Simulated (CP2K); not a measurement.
# CH3NSSi (SMILES [H]/N=C1/[SiH2]S1), run twice

Aim: energy and forces of CH3NSSi at PM6.

The results are computed with CP2K 2026.2.

5 further runs of the same task are left out: 5 set aside as unsound or not needed.

## Step 1: Starting point

CH3NSSi has 7 atoms, charge 0, and is taken as a singlet. As SMILES, `[H]/N=C1/[SiH2]S1`. Geometry: relaxed at GFN2-xTB.

Bond lengths: N1–C2 1.232 Å, C2–Si3 1.845 Å, C2–S4 1.826 Å, Si3–S4 2.168 Å, N1–H5 1.017 Å, Si3–H6 1.447 Å, Si3–H7 1.448 Å. Some angles: N1–C2–Si3 151.6°, N1–C2–S4 136.0°, Si3–C2–S4 72.4°, C2–Si3–S4 53.4°, C2–S4–Si3 54.2°, C2–N1–H5 118.8°, C2–Si3–H6 118.5°, C2–Si3–H7 118.5°, S4–Si3–H6 114.3°, S4–Si3–H7 114.3°.

## Step 2: Try one

job.inp

```
&GLOBAL
 PROJECT_NAME job
 RUN_TYPE ENERGY_FORCE
 PRINT_LEVEL MEDIUM
&END GLOBAL

&FORCE_EVAL
 METHOD QUICKSTEP
 &DFT
  &QS
   METHOD PM6
   EPS_DEFAULT 1.0E-10
   &SE
    &COULOMB
     CUTOFF [angstrom] 50
     RC_RANGE [angstrom] 0
    &END COULOMB
    &EXCHANGE
     CUTOFF [angstrom] 50
     RC_RANGE [angstrom] 0
    &END EXCHANGE
   &END SE
  &END QS
  ! cluster boundary conditions
  &POISSON
   PERIODIC NONE
   POISSON_SOLVER ANALYTIC
  &END POISSON
  &SCF
   SCF_GUESS ATOMIC
   EPS_SCF 1.0E-06
   MAX_SCF 38
   &OT
    MINIMIZER DIIS
    PRECONDITIONER FULL_ALL
   &END OT
   &OUTER_SCF
    EPS_SCF 1.0E-06
    MAX_SCF 2
   &END OUTER_SCF
  &END SCF
  &PRINT
   &MOMENTS
    PERIODIC F
    REFERENCE COM
    MAX_MOMENT 1
   &END MOMENTS
   &MO_CUBES
    NLUMO 5
    NHOMO -1
    WRITE_CUBE F
   &END MO_CUBES
   &HIRSHFELD OFF
   &END HIRSHFELD
  &END PRINT
 &END DFT
 &SUBSYS
  ! vacuum box
  &CELL
   ABC 20.7 16.2 17.1
   PERIODIC NONE
  &END CELL
  &COORD
   N     -2.919873     1.214414    -1.484682
   C     -1.104639     0.162139    -0.474359
   Si     2.149771     0.191656     0.774391
   S     -0.416382    -3.002321     0.718757
   H     -4.518260     0.196399    -1.804140
   H      4.227884    -0.005669    -0.993070
   H      2.581498     1.243383     3.263122
  &END COORD
  &TOPOLOGY
   &CENTER_COORDINATES
   &END CENTER_COORDINATES
  &END TOPOLOGY
 &END SUBSYS
 ! extra output
 &PRINT
  &FORCES ON
  &END FORCES
 &END PRINT
&END FORCE_EVAL
```

The run is started by

```
OMP_NUM_THREADS=1 cp2k.psmp job.inp > job.out
```

Log:

```text
CP2K| version string:                                       CP2K version 2026.2
[...]
 GLOBAL| Method name                                                        CP2K
[...]
 GLOBAL| Run type                                                   ENERGY_FORCE
[...]
                             - Atoms:                                          7
[...]
                             - Spherical basis functions:                     29
[...]
 Number of electrons:                                                         22
[...]
     1 OT DIIS     0.15E+00    0.0     0.22677334       -18.6815855016 -1.87E+01
[...]
    12 OT DIIS     0.15E+00    0.0     0.00000095       -20.4946952248 -5.88E-10
  *** SCF run converged in    12 steps ***
  Core-core repulsion energy [eV]:                            645.31146126578290
  Core Hamiltonian energy [eV]:                              -855.80910810484011
  Two-electron integral energy [eV]:                         -694.38274389315382
  Electronic energy [eV]:                                   -1203.00048005141707
  Total energy [eV]:                                         -557.68901878563406
  Atomic reference energy [eV]:                               590.73350039684237
  Heat of formation [kcal/mol]:                               762.02390915058686
[...]
 SE_DIPOLE| Moment [Debye]         -5.72312064       1.19901395      -2.56555516
 SE_DIPOLE| Derivative [a.u.]       0.00000000       0.00000000       0.00000000
 *** WARNING in qs_scf_post_se.F:140 :: Printing of MO cube files not ***
 *** implemented for Semi-Empirical method.                           ***
 ENERGY| Total FORCE_EVAL ( QS ) energy [hartree]            -20.494695225006872
 FORCES| Atomic forces [hartree/bohr]
 FORCES|   Atom     x               y               z               |f|
 FORCES|      1 -1.58765971E-02 -9.35102543E-02  2.12805287E-02   9.72064550E-02
 FORCES|      2 -7.23068160E-02  3.85612594E-02 -3.92622767E-02   9.08667857E-02
 FORCES|      3  3.56293206E-02  4.41891626E-03  1.24569297E-02   3.80019790E-02
 FORCES|      4  4.36908720E-03  9.08841696E-03 -9.74879926E-04   1.01310728E-02
 FORCES|      5  9.18716721E-02  5.34548358E-02  1.98449106E-02   1.08127906E-01
 FORCES|      6 -3.84765180E-02  6.59997281E-03  3.62944355E-02   5.33037346E-02
 FORCES|      7 -5.21014883E-03 -1.86131470E-02 -4.96396478E-02   5.32699683E-02
 FORCES| Sum     6.93889390E-17  1.14491749E-16 -8.32667268E-17
 FORCES| Total atomic force                                       1.57659549E-16
[...]
```

Wall time 0.7 s (1 thread of Arm Neoverse V2, shared host).

## Step 3: Reading the log

It ran to the end. The result can't be trusted all the same.

What is wrong: numbers in bohr are read as ångström, which stretches the molecule by 1.89. As the program read them, the closest atoms are 1.92 Å apart, against 1.02 Å in the sound input.

## Step 4: Second attempt

mol.inp

```
&GLOBAL
 PROJECT mol
 RUN_TYPE ENERGY_FORCE
 PRINT_LEVEL MEDIUM
&END GLOBAL

&FORCE_EVAL
 METHOD QS
 &DFT
  CHARGE 0
  MULTIPLICITY 1
  &QS
   METHOD PM6
   EPS_DEFAULT 1.0E-10
   &SE
    &COULOMB
     CUTOFF [angstrom] 50
     RC_RANGE [angstrom] 0
    &END COULOMB
    &EXCHANGE
     CUTOFF [angstrom] 50
     RC_RANGE [angstrom] 0
    &END EXCHANGE
   &END SE
  &END QS
  &POISSON
   PERIODIC NONE
   POISSON_SOLVER ANALYTIC
  &END POISSON
  &SCF
   SCF_GUESS ATOMIC
   EPS_SCF 1.0E-06
   MAX_SCF 50
   &OT ON
    MINIMIZER DIIS
    PRECONDITIONER FULL_ALL
    LINESEARCH GOLD
   &END OT
   &OUTER_SCF
    EPS_SCF 1.0E-06
    MAX_SCF 5
   &END OUTER_SCF
  &END SCF
  &PRINT
   &MOMENTS
    PERIODIC F
    REFERENCE COM
    MAX_MOMENT 1
   &END MOMENTS
   &MO_CUBES
    NLUMO 5
    NHOMO -1
    WRITE_CUBE F
   &END MO_CUBES
   &HIRSHFELD OFF
   &END HIRSHFELD
  &END PRINT
 &END DFT
 &SUBSYS
  &CELL
   ABC [angstrom] 16.6 14.2 14.7
   PERIODIC NONE
  &END CELL
  &COORD
   N      6.831700     8.208035     6.178310
   C      7.792280     7.651195     6.712950
   Si     9.514440     7.666815     7.373760
   S      8.156490     5.976635     7.344320
   H      5.985870     7.669325     6.009260
   H     10.614130     7.562395     6.438460
   H      9.742900     8.223365     8.690740
  &END COORD
 &END SUBSYS
 &PRINT
  &FORCES ON
  &END FORCES
 &END PRINT
&END FORCE_EVAL
```

The run is started by

```
OMP_NUM_THREADS=1 cp2k.psmp -i mol.inp -o mol.out
```

Log:

```text
CP2K| version string:                                       CP2K version 2026.2
[...]
 GLOBAL| Method name                                                        CP2K
[...]
 GLOBAL| Run type                                                   ENERGY_FORCE
[...]
                             - Atoms:                                          7
[...]
                             - Spherical basis functions:                     29
[...]
 Number of electrons:                                                         22
[...]
     1 OT DIIS     0.15E+00    0.0     0.32317456       -18.0486277200 -1.80E+01
[...]
     7 OT DIIS     0.15E+00    0.0     0.00000069       -21.6479190387 -3.39E-10
  *** SCF run converged in     7 steps ***
  Core-core repulsion energy [eV]:                           1077.87166395511144
  Core Hamiltonian energy [eV]:                              -915.90189197660902
  Two-electron integral energy [eV]:                        -1502.07921327217855
  Electronic energy [eV]:                                   -1666.94149861269830
  Total energy [eV]:                                         -589.06983465758685
  Atomic reference energy [eV]:                               590.73350039684237
  Heat of formation [kcal/mol]:                                38.36504639604690
[...]
 SE_DIPOLE| Moment [Debye]         -2.63914693      -1.29120523      -0.64089178
 SE_DIPOLE| Derivative [a.u.]       0.00000000       0.00000000       0.00000000
 *** WARNING in qs_scf_post_se.F:140 :: Printing of MO cube files not ***
 *** implemented for Semi-Empirical method.                           ***
 ENERGY| Total FORCE_EVAL ( QS ) energy [hartree]            -21.647919038757191
 FORCES| Atomic forces [hartree/bohr]
 FORCES|   Atom     x               y               z               |f|
 FORCES|      1 -3.21577820E-02  3.08187349E-03 -1.33253895E-02   3.49454846E-02
 FORCES|      2  2.81324711E-02  1.53070132E-02  6.35634128E-03   3.26518554E-02
 FORCES|      3 -6.28164887E-03 -2.53950835E-02  5.18315351E-03   2.66689793E-02
 FORCES|      4  7.88981294E-03 -1.15818930E-02  6.44816622E-03   1.54262193E-02
 FORCES|      5 -7.44970343E-03  5.35283000E-03 -4.44836311E-03   1.01950382E-02
 FORCES|      6  5.49808338E-03  6.22710074E-03 -1.48847163E-03   8.43926847E-03
 FORCES|      7  4.36876687E-03  7.00815902E-03  1.27456325E-03   8.35613118E-03
 FORCES| Sum     0.00000000E+00 -7.49400542E-16  6.93889390E-18
 FORCES| Total atomic force                                       7.49432665E-16
[...]
```

Wall time 0.54 s (1 thread of Arm Neoverse V2, shared host).

## Step 5: Outcome

At PM6:

| quantity | value |
| --- | --- |
| total energy | -21.64792 Eh |
| dipole moment | 3.01 D |
| heat of formation at this unrelaxed shape | 38.4 kcal/mol |
| largest force on an atom | 1.797 eV/Å |

The first attempt's energy was +31.381 eV off this one. The largest force is 1.80 eV/Å: the shape isn't a stationary point for this species at this level.
